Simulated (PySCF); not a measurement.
# Zr: excitation energies in aug-cc-pVTZ-PP plus 1 even-tempered diffuse shell per l with ECP28

Wanted: the excitation energy of zirconium, up a ladder of methods.

Method: unrestricted determinants in a Gaussian basis, no spin-orbit coupling in the energies. Code: PySCF 2.14.0.

## Step 1: Starting point

* Element: zirconium (Z = 40)
* Basis: aug-cc-pVTZ-PP with one added diffuse shell each of s, p, d, f, g type with ECP28MDF (7s7p6d4f3g, 113 functions)
* Hamiltonian: a scalar-relativistic core potential
* State 1: Zr: [Kr] 4d2 5s1 6s1, high-spin 5F determinant (an excited configuration)
* State 2: Zr: [Kr] 4d2 5s1 5p1, one real determinant (an excited configuration)
* Needed too, but not shown: Zr [Kr] 4d2 5s2 (3F)
* Methods: UHF, LDA, PBE, PBE0, r2SCAN, BP86, wB97X, MN15, MP2
* Core shells frozen in the correlated runs: valence: 4s2 4p6 (for Zr)

The outer shells:

Zr [Kr] 4d2 5s1 6s1
```
[Kr] core
4d [↑ ][↑ ][  ][  ][  ]
5s [↑ ]
6s [↑ ]
```

Zr [Kr] 4d2 5s1 5p1
```
[Kr] core
4d [↑ ][↑ ][  ][  ][  ]
5s [↑ ]
5p [↑ ][  ][  ]
```

The runs were made by one driver on top of PySCF. The scripts below sum up each run's settings (the driver also hands on starting orbitals that pick excited configurations, and frozen orbitals as a list rather than a count), and the logs come from the driver's own runs. The driver starts from symmetry-adapted Hartree-Fock orbitals, holds the occupation by maximum overlap and uses a logarithmic radial grid for functionals, so a plain start would take other cycles.

The integrals over 113 functions and the set-up took 3.1 s of CPU time.

## Step 2: Zr [Kr] 4d2 5s1 6s1, method by method

#### UHF

Contents of input.py:

```python
from pyscf import gto, scf, dft, mp, cc
import basis_set_exchange as bse
txt = bse.get_basis("aug-cc-pVTZ-PP", elements=["Zr"], fmt="nwchem", header=False, augment_diffuse=1)
cut = txt.index("\nECP")
mol = gto.M(atom="Zr 0 0 0", charge=0, spin=4, symmetry="D2h",
            basis=gto.basis.parse(txt[:cut]),
            ecp={"Zr": gto.basis.parse_ecp(txt[cut:])})
mf = scf.UHF(mol)
mf.irrep_nelec = {'Ag': (4, 1), 'B1g': (1, 0), 'B1u': (1, 1), 'B2u': (1, 1), 'B3u': (1, 1)}
mf.kernel()
```

Standard output:

```text
damping factor = 0
level_shift factor = 0
DIIS = <class 'pyscf.scf.diis.CDIIS'>
diis_start_cycle = 1
diis_space = 10
diis_damp = 0
SCF conv_tol = 1e-09
SCF conv_tol_grad = None
number electrons alpha = 8  beta = 4
cycle= 1 E= -46.1919865469828  delta_E= -0.0064  |g|= 0.0274  |ddm|= 0.0555
cycle= 2 E= -46.1923207488217  delta_E= -0.000334  |g|= 0.00667  |ddm|= 0.0139
cycle= 3 E= -46.1923451188999  delta_E= -2.44e-05  |g|= 0.000559  |ddm|= 0.00861
cycle= 4 E= -46.1923456410788  delta_E= -5.22e-07  |g|= 0.00015  |ddm|= 0.0022
cycle= 5 E= -46.1923456753632  delta_E= -3.43e-08  |g|= 2.62e-05  |ddm|= 0.00117
cycle= 6 E= -46.1923456772513  delta_E= -1.89e-09  |g|= 4.18e-06  |ddm|= 0.000913
cycle= 7 E= -46.192345677459  delta_E= -2.08e-10  |g|= 1.24e-06  |ddm|= 0.000644
converged SCF energy = -46.192345677459  <S^2> = 6.0055629  2S+1 = 5.0022247
```

CPU time 3.8 s on a shared host, the integrals not counted.

The occupied shells:

```tsv
shell	electrons	mean orbital energy (eV)	spread (eV)	rms radius (bohr)
4s α	1	-72.702	0	1.31
4s β	1	-70.263	0	1.31
4p α	3	-45.672	0	1.48
4p β	3	-42.527	0	1.48
4d α	2	-12.430	0	2.29
5s α	1	-9.571	0	3.73
6s α	1	-2.102	0	10.7
```

⟨S²⟩ = 6.006, ⟨L²⟩ = 12.06.

Energies and moments cover only the electrons outside the core potential.

#### LDA

input.py, as changed from the run before:

```diff
@@ -7,3 +7,3 @@
             ecp={"Zr": gto.basis.parse_ecp(txt[cut:])})
-mf = scf.UHF(mol)
+mf = dft.UKS(mol, xc="LDA,VWN")
 mf.irrep_nelec = {'Ag': (4, 1), 'B1g': (1, 0), 'B1u': (1, 1), 'B2u': (1, 1), 'B3u': (1, 1)}
```

Standard output:

```text
damping factor = 0
level_shift factor = 0
DIIS = <class 'pyscf.scf.diis.CDIIS'>
diis_start_cycle = 1
diis_space = 10
diis_damp = 0
SCF conv_tol = 1e-09
SCF conv_tol_grad = None
number electrons alpha = 8  beta = 4
XC functionals = LDA,VWN
    P. A. M. Dirac.,  Math. Proc. Cambridge Philos. Soc. 26, 376 (1930)
    F. Bloch.,  Z. Phys. 57, 545 (1929)
    S. H. Vosko, L. Wilk, and M. Nusair.,  Can. J. Phys. 58, 1200 (1980)
cycle= 1 E= -46.4613442441294  delta_E= -0.00471  |g|= 0.0149  |ddm|= 0.981
cycle= 2 E= -46.4613957505693  delta_E= -5.15e-05  |g|= 0.00981  |ddm|= 0.164
cycle= 3 E= -46.4614407327814  delta_E= -4.5e-05  |g|= 0.000485  |ddm|= 0.0408
cycle= 4 E= -46.4614409287718  delta_E= -1.96e-07  |g|= 6.59e-05  |ddm|= 0.00879
cycle= 5 E= -46.4614409327823  delta_E= -4.01e-09  |g|= 1.06e-06  |ddm|= 0.00173
cycle= 6 E= -46.4614409327888  delta_E= -6.56e-12  |g|= 8.14e-08  |ddm|= 0.000178
converged SCF energy = -46.4614409327888  <S^2> = 6.0003283  2S+1 = 5.0001313
```

It used 1.2 s of CPU time after the integrals (shared host).

#### PBE

input.py, as changed from the run before:

```diff
@@ -7,3 +7,3 @@
             ecp={"Zr": gto.basis.parse_ecp(txt[cut:])})
-mf = dft.UKS(mol, xc="LDA,VWN")
+mf = dft.UKS(mol, xc="PBE")
 mf.irrep_nelec = {'Ag': (4, 1), 'B1g': (1, 0), 'B1u': (1, 1), 'B2u': (1, 1), 'B3u': (1, 1)}
```

Standard output:

```text
damping factor = 0
level_shift factor = 0
DIIS = <class 'pyscf.scf.diis.CDIIS'>
diis_start_cycle = 1
diis_space = 10
diis_damp = 0
SCF conv_tol = 1e-09
SCF conv_tol_grad = None
number electrons alpha = 8  beta = 4
XC functionals = PBE
    J. P. Perdew, K. Burke, and M. Ernzerhof.,  Phys. Rev. Lett. 77, 3865 (1996)
    J. P. Perdew, K. Burke, and M. Ernzerhof.,  Phys. Rev. Lett. 78, 1396 (1997)
    J. P. Perdew, K. Burke, and M. Ernzerhof.,  Phys. Rev. Lett. 77, 3865 (1996)
    J. P. Perdew, K. Burke, and M. Ernzerhof.,  Phys. Rev. Lett. 78, 1396 (1997)
cycle= 1 E= -46.6065118265624  delta_E= -0.00431  |g|= 0.00994  |ddm|=  1.3
cycle= 2 E= -46.6065534617751  delta_E= -4.16e-05  |g|= 0.00692  |ddm|= 0.166
cycle= 3 E= -46.6065769474566  delta_E= -2.35e-05  |g|= 0.000268  |ddm|= 0.0251
cycle= 4 E= -46.6065770311409  delta_E= -8.37e-08  |g|= 1.47e-05  |ddm|= 0.01
cycle= 5 E= -46.6065770314635  delta_E= -3.23e-10  |g|= 2.97e-06  |ddm|= 0.00023
converged SCF energy = -46.6065770314635  <S^2> = 6.0008085  2S+1 = 5.0003234
```

It used 1.6 s of CPU time after the integrals (shared host).

#### PBE0

input.py, as changed from the run before:

```diff
@@ -7,3 +7,3 @@
             ecp={"Zr": gto.basis.parse_ecp(txt[cut:])})
-mf = dft.UKS(mol, xc="PBE")
+mf = dft.UKS(mol, xc="PBE0")
 mf.irrep_nelec = {'Ag': (4, 1), 'B1g': (1, 0), 'B1u': (1, 1), 'B2u': (1, 1), 'B3u': (1, 1)}
```

Standard output:

```text
damping factor = 0
level_shift factor = 0
DIIS = <class 'pyscf.scf.diis.CDIIS'>
diis_start_cycle = 1
diis_space = 10
diis_damp = 0
SCF conv_tol = 1e-09
SCF conv_tol_grad = None
number electrons alpha = 8  beta = 4
XC functionals = PBE0
    C. Adamo and V. Barone.,  J. Chem. Phys. 110, 6158 (1999)
    M. Ernzerhof and G. E. Scuseria.,  J. Chem. Phys. 110, 5029 (1999)
cycle= 1 E= -46.5954805018987  delta_E= -0.00356  |g|= 0.0111  |ddm|= 0.897
cycle= 2 E= -46.5955855038476  delta_E= -0.000105  |g|= 0.00472  |ddm|= 0.317
cycle= 3 E= -46.5955980621873  delta_E= -1.26e-05  |g|= 0.000685  |ddm|= 0.0765
cycle= 4 E= -46.5955992717069  delta_E= -1.21e-06  |g|= 6.76e-05  |ddm|= 0.0575
cycle= 5 E= -46.5955993245605  delta_E= -5.29e-08  |g|= 5.76e-06  |ddm|= 0.0162
cycle= 6 E= -46.5955993249458  delta_E= -3.85e-10  |g|= 3.3e-07  |ddm|= 0.00151
converged SCF energy = -46.5955993249458  <S^2> = 6.001511  2S+1 = 5.0006044
```

CPU time 2.5 s on a shared host, the integrals not counted.

#### r2SCAN

input.py, as changed from the run before:

```diff
@@ -7,3 +7,3 @@
             ecp={"Zr": gto.basis.parse_ecp(txt[cut:])})
-mf = dft.UKS(mol, xc="PBE0")
+mf = dft.UKS(mol, xc="R2SCAN")
 mf.irrep_nelec = {'Ag': (4, 1), 'B1g': (1, 0), 'B1u': (1, 1), 'B2u': (1, 1), 'B3u': (1, 1)}
```

Standard output:

```text
damping factor = 0
level_shift factor = 0
DIIS = <class 'pyscf.scf.diis.CDIIS'>
diis_start_cycle = 1
diis_space = 10
diis_damp = 0
SCF conv_tol = 1e-09
SCF conv_tol_grad = None
number electrons alpha = 8  beta = 4
XC functionals = R2SCAN
    J. W. Furness, A. D. Kaplan, J. Ning, J. P. Perdew, and J. Sun.,  J. Phys. Chem. Lett. 11, 8208-8215 (2020)
    J. W. Furness, A. D. Kaplan, J. Ning, J. P. Perdew, and J. Sun.,  J. Phys. Chem. Lett. 11, 9248-9248 (2020)
    J. W. Furness, A. D. Kaplan, J. Ning, J. P. Perdew, and J. Sun.,  J. Phys. Chem. Lett. 11, 8208-8215 (2020)
    J. W. Furness, A. D. Kaplan, J. Ning, J. P. Perdew, and J. Sun.,  J. Phys. Chem. Lett. 11, 9248-9248 (2020)
cycle= 1 E= -46.6240257504584  delta_E= -0.00544  |g|= 0.0115  |ddm|= 1.24
cycle= 2 E= -46.6241133334456  delta_E= -8.76e-05  |g|= 0.00549  |ddm|= 0.113
cycle= 3 E= -46.6241293249491  delta_E= -1.6e-05  |g|= 0.00095  |ddm|= 0.0331
cycle= 4 E= -46.6241303388619  delta_E= -1.01e-06  |g|= 5.36e-05  |ddm|= 0.0171
cycle= 5 E= -46.6241303634072  delta_E= -2.45e-08  |g|= 8.22e-06  |ddm|= 0.00439
cycle= 6 E= -46.6241303653119  delta_E= -1.9e-09  |g|= 6.59e-06  |ddm|= 0.000515
cycle= 7 E= -46.6241303678002  delta_E= -2.49e-09  |g|= 5.39e-06  |ddm|= 0.000723
cycle= 8 E= -46.6241303720437  delta_E= -4.24e-09  |g|= 2.06e-06  |ddm|= 0.00197
cycle= 9 E= -46.624130372688  delta_E= -6.44e-10  |g|= 2.52e-07  |ddm|= 0.00106
converged SCF energy = -46.624130372688  <S^2> = 6.0018172  2S+1 = 5.0007268
```

It used 4.6 s of CPU time after the integrals (shared host).

#### BP86

input.py, as changed from the run before:

```diff
@@ -7,3 +7,3 @@
             ecp={"Zr": gto.basis.parse_ecp(txt[cut:])})
-mf = dft.UKS(mol, xc="R2SCAN")
+mf = dft.UKS(mol, xc="B88,P86")
 mf.irrep_nelec = {'Ag': (4, 1), 'B1g': (1, 0), 'B1u': (1, 1), 'B2u': (1, 1), 'B3u': (1, 1)}
```

Standard output:

```text
damping factor = 0
level_shift factor = 0
DIIS = <class 'pyscf.scf.diis.CDIIS'>
diis_start_cycle = 1
diis_space = 10
diis_damp = 0
SCF conv_tol = 1e-09
SCF conv_tol_grad = None
number electrons alpha = 8  beta = 4
XC functionals = B88,P86
    A. D. Becke.,  Phys. Rev. A 38, 3098 (1988)
    J. P. Perdew.,  Phys. Rev. B 33, 8822 (1986)
cycle= 1 E= -46.6586677672516  delta_E= -0.00464  |g|= 0.00901  |ddm|= 1.32
cycle= 2 E= -46.6587125773877  delta_E= -4.48e-05  |g|= 0.00634  |ddm|= 0.192
cycle= 3 E= -46.6587328899802  delta_E= -2.03e-05  |g|= 0.000268  |ddm|= 0.0349
cycle= 4 E= -46.6587331462556  delta_E= -2.56e-07  |g|= 2.15e-05  |ddm|= 0.0283
cycle= 5 E= -46.6587331478398  delta_E= -1.58e-09  |g|= 4.57e-06  |ddm|= 0.000815
cycle= 6 E= -46.6587331479222  delta_E= -8.24e-11  |g|= 1.14e-06  |ddm|= 0.00015
converged SCF energy = -46.6587331479222  <S^2> = 6.0007775  2S+1 = 5.000311
```

CPU time 1.6 s on a shared host, the integrals not counted.

#### wB97X

input.py, as changed from the run before:

```diff
@@ -7,3 +7,3 @@
             ecp={"Zr": gto.basis.parse_ecp(txt[cut:])})
-mf = dft.UKS(mol, xc="B88,P86")
+mf = dft.UKS(mol, xc="WB97X")
 mf.irrep_nelec = {'Ag': (4, 1), 'B1g': (1, 0), 'B1u': (1, 1), 'B2u': (1, 1), 'B3u': (1, 1)}
```

Standard output:

```text
damping factor = 0
level_shift factor = 0
DIIS = <class 'pyscf.scf.diis.CDIIS'>
diis_start_cycle = 1
diis_space = 10
diis_damp = 0
SCF conv_tol = 1e-09
SCF conv_tol_grad = None
number electrons alpha = 8  beta = 4
XC functionals = WB97X
    J.-D. Chai and M. Head-Gordon.,  J. Chem. Phys. 128, 084106 (2008)
cycle= 1 E= -46.5698386706222  delta_E= -0.00321  |g|= 0.0166  |ddm|= 0.623
cycle= 2 E= -46.5700069708788  delta_E= -0.000168  |g|= 0.00468  |ddm|= 0.0849
cycle= 3 E= -46.5700256927423  delta_E= -1.87e-05  |g|= 0.00159  |ddm|= 0.078
cycle= 4 E= -46.5700323884117  delta_E= -6.7e-06  |g|= 0.00144  |ddm|= 0.0813
cycle= 5 E= -46.5700337186104  delta_E= -1.33e-06  |g|= 0.00119  |ddm|= 0.0284
cycle= 6 E= -46.5700365497722  delta_E= -2.83e-06  |g|= 0.00107  |ddm|= 0.0584
cycle= 7 E= -46.5700390727662  delta_E= -2.52e-06  |g|= 0.00107  |ddm|= 0.0585
cycle= 8 E= -46.5700404371506  delta_E= -1.36e-06  |g|= 0.00134  |ddm|= 0.0311
cycle= 9 E= -46.5700405066102  delta_E= -6.95e-08  |g|= 0.00134  |ddm|= 0.000914
cycle= 10 E= -46.5700407044261  delta_E= -1.98e-07  |g|= 0.00125  |ddm|= 0.0101
[... 97 lines left out ...]
cycle= 44 E= -46.570045185705  delta_E= -1.02e-08  |g|= 0.00253  |ddm|= 0.00082
cycle= 45 E= -46.5700451562186  delta_E= 2.95e-08  |g|= 0.00182  |ddm|= 0.00118
cycle= 46 E= -46.5700451160521  delta_E= 4.02e-08  |g|= 0.00231  |ddm|= 0.00106
cycle= 47 E= -46.5700451639408  delta_E= -4.79e-08  |g|= 0.00223  |ddm|= 0.00122
cycle= 48 E= -46.5700450975536  delta_E= 6.64e-08  |g|= 0.00246  |ddm|= 0.00146
cycle= 49 E= -46.5700449949194  delta_E= 1.03e-07  |g|= 0.00155  |ddm|= 0.00186
cycle= 50 E= -46.5700448667245  delta_E= 1.28e-07  |g|= 0.0011  |ddm|= 0.00234
cycle= 51 E= -46.5700451152841  delta_E= -2.49e-07  |g|= 0.00179  |ddm|= 0.00184
cycle= 52 E= -46.5700451001465  delta_E= 1.51e-08  |g|= 0.00162  |ddm|= 0.00127
cycle= 53 E= -46.5700450838574  delta_E= 1.63e-08  |g|= 0.00152  |ddm|= 0.00168
[... the stored log ends here ...]
```

It used 89 s of CPU time after the integrals (shared host).

This run did not converge, so its energy enters no difference.

#### MN15

input.py, as changed from the run before:

```diff
@@ -7,3 +7,3 @@
             ecp={"Zr": gto.basis.parse_ecp(txt[cut:])})
-mf = dft.UKS(mol, xc="WB97X")
+mf = dft.UKS(mol, xc="MN15")
 mf.irrep_nelec = {'Ag': (4, 1), 'B1g': (1, 0), 'B1u': (1, 1), 'B2u': (1, 1), 'B3u': (1, 1)}
```

Standard output:

```text
damping factor = 0
level_shift factor = 0
DIIS = <class 'pyscf.scf.diis.CDIIS'>
diis_start_cycle = 1
diis_space = 10
diis_damp = 0
SCF conv_tol = 1e-09
SCF conv_tol_grad = None
number electrons alpha = 8  beta = 4
XC functionals = MN15
    H. S. Yu, X. He, S. L. Li, and D. G. Truhlar.,  Chem. Sci. 7, 5032-5051 (2016)
    H. S. Yu, X. He, S. L. Li, and D. G. Truhlar.,  Chem. Sci. 7, 5032-5051 (2016)
cycle= 1 E= -46.4456604836715  delta_E= 0.0445  |g|= 0.135  |ddm|= 4.05
cycle= 2 E= -46.4611711531053  delta_E= -0.0155  |g|= 0.0795  |ddm|= 8.09
cycle= 3 E= -46.4567127404917  delta_E= 0.00446  |g|= 0.0435  |ddm|= 3.53
cycle= 4 E= -46.4545322978019  delta_E= 0.00218  |g|= 0.0338  |ddm|= 0.58
cycle= 5 E= -46.4547380176786  delta_E= -0.000206  |g|= 0.035  |ddm|= 0.223
cycle= 6 E= -46.4535558236031  delta_E= 0.00118  |g|= 0.0367  |ddm|= 0.653
cycle= 7 E= -46.453579531273  delta_E= -2.37e-05  |g|= 0.0375  |ddm|= 0.524
cycle= 8 E= -46.4536284874434  delta_E= -4.9e-05  |g|= 0.0393  |ddm|= 0.278
cycle= 9 E= -46.4523681399283  delta_E= 0.00126  |g|= 0.0471  |ddm|= 0.78
cycle= 10 E= -46.4168421009625  delta_E= 0.0355  |g|= 0.127  |ddm|= 5.48
[... 63 lines left out ...]
cycle= 9 E= -46.4975521702416  delta_E= -5.26e-07  |g|= 0.000337  |ddm|= 0.012
cycle= 10 E= -46.4975524132892  delta_E= -2.43e-07  |g|= 0.00023  |ddm|= 0.0081
cycle= 11 E= -46.4975525234251  delta_E= -1.1e-07  |g|= 0.000159  |ddm|= 0.00511
cycle= 12 E= -46.4975525737901  delta_E= -5.04e-08  |g|= 0.000109  |ddm|= 0.00325
cycle= 13 E= -46.4975525975603  delta_E= -2.38e-08  |g|= 7.55e-05  |ddm|= 0.00206
cycle= 14 E= -46.4975526089839  delta_E= -1.14e-08  |g|= 5.17e-05  |ddm|= 0.0013
cycle= 15 E= -46.4975526145432  delta_E= -5.56e-09  |g|= 3.58e-05  |ddm|= 0.000817
cycle= 16 E= -46.497552617308  delta_E= -2.76e-09  |g|= 2.49e-05  |ddm|= 0.000489
cycle= 17 E= -46.4975526186998  delta_E= -1.39e-09  |g|= 1.75e-05  |ddm|= 0.000293
cycle= 18 E= -46.4975526194261  delta_E= -7.26e-10  |g|= 1.22e-05  |ddm|= 0.000167
converged SCF energy = -46.4975526194261  <S^2> = 6.0008327  2S+1 = 5.0003331
```

CPU time 43 s on a shared host, the integrals not counted.

#### MP2 (valence)

input.py, as changed from the run before:

```diff
@@ -7,4 +7,5 @@
             ecp={"Zr": gto.basis.parse_ecp(txt[cut:])})
-mf = dft.UKS(mol, xc="MN15")
+mf = scf.UHF(mol)
 mf.irrep_nelec = {'Ag': (4, 1), 'B1g': (1, 0), 'B1u': (1, 1), 'B2u': (1, 1), 'B3u': (1, 1)}
 mf.kernel()
+mp.UMP2(mf, frozen=4).kernel()
```

This step left no log, only its results.

CPU time 0.3 s on a shared host, the integrals not counted.

With 4 electrons correlated, the MP2 correlation energy is -0.01494 hartree (-0.01494 same spin, 0.00000 opposite spin); the SCS form gives -0.00498. Largest pairs of shells: 4d-5s -0.0083, 4d-4d -0.0037, 5s-6s -0.0018, 4d-6s -0.0011, 6s-6s 0.0000.

Radial density 4πr²ρ of Zr at UHF, the electrons outside the core potential:

```tsv
r (bohr)	density	spin density
0.0387	1.65e-05	0.000
0.0651	4.40e-05	0.000
0.110	0.000165	0.000
0.184	0.00132	0.000
0.310	0.0218	0.003
0.521	0.621	0.045
0.877	6.24	0.417
1.47	6.85	1.015
2.48	1.54	0.993
4.17	0.334	0.330
7.02	0.100	0.100
11.8	0.105	0.105
19.9	0.00257	0.003
```

(Continued in part 2 of 2.)
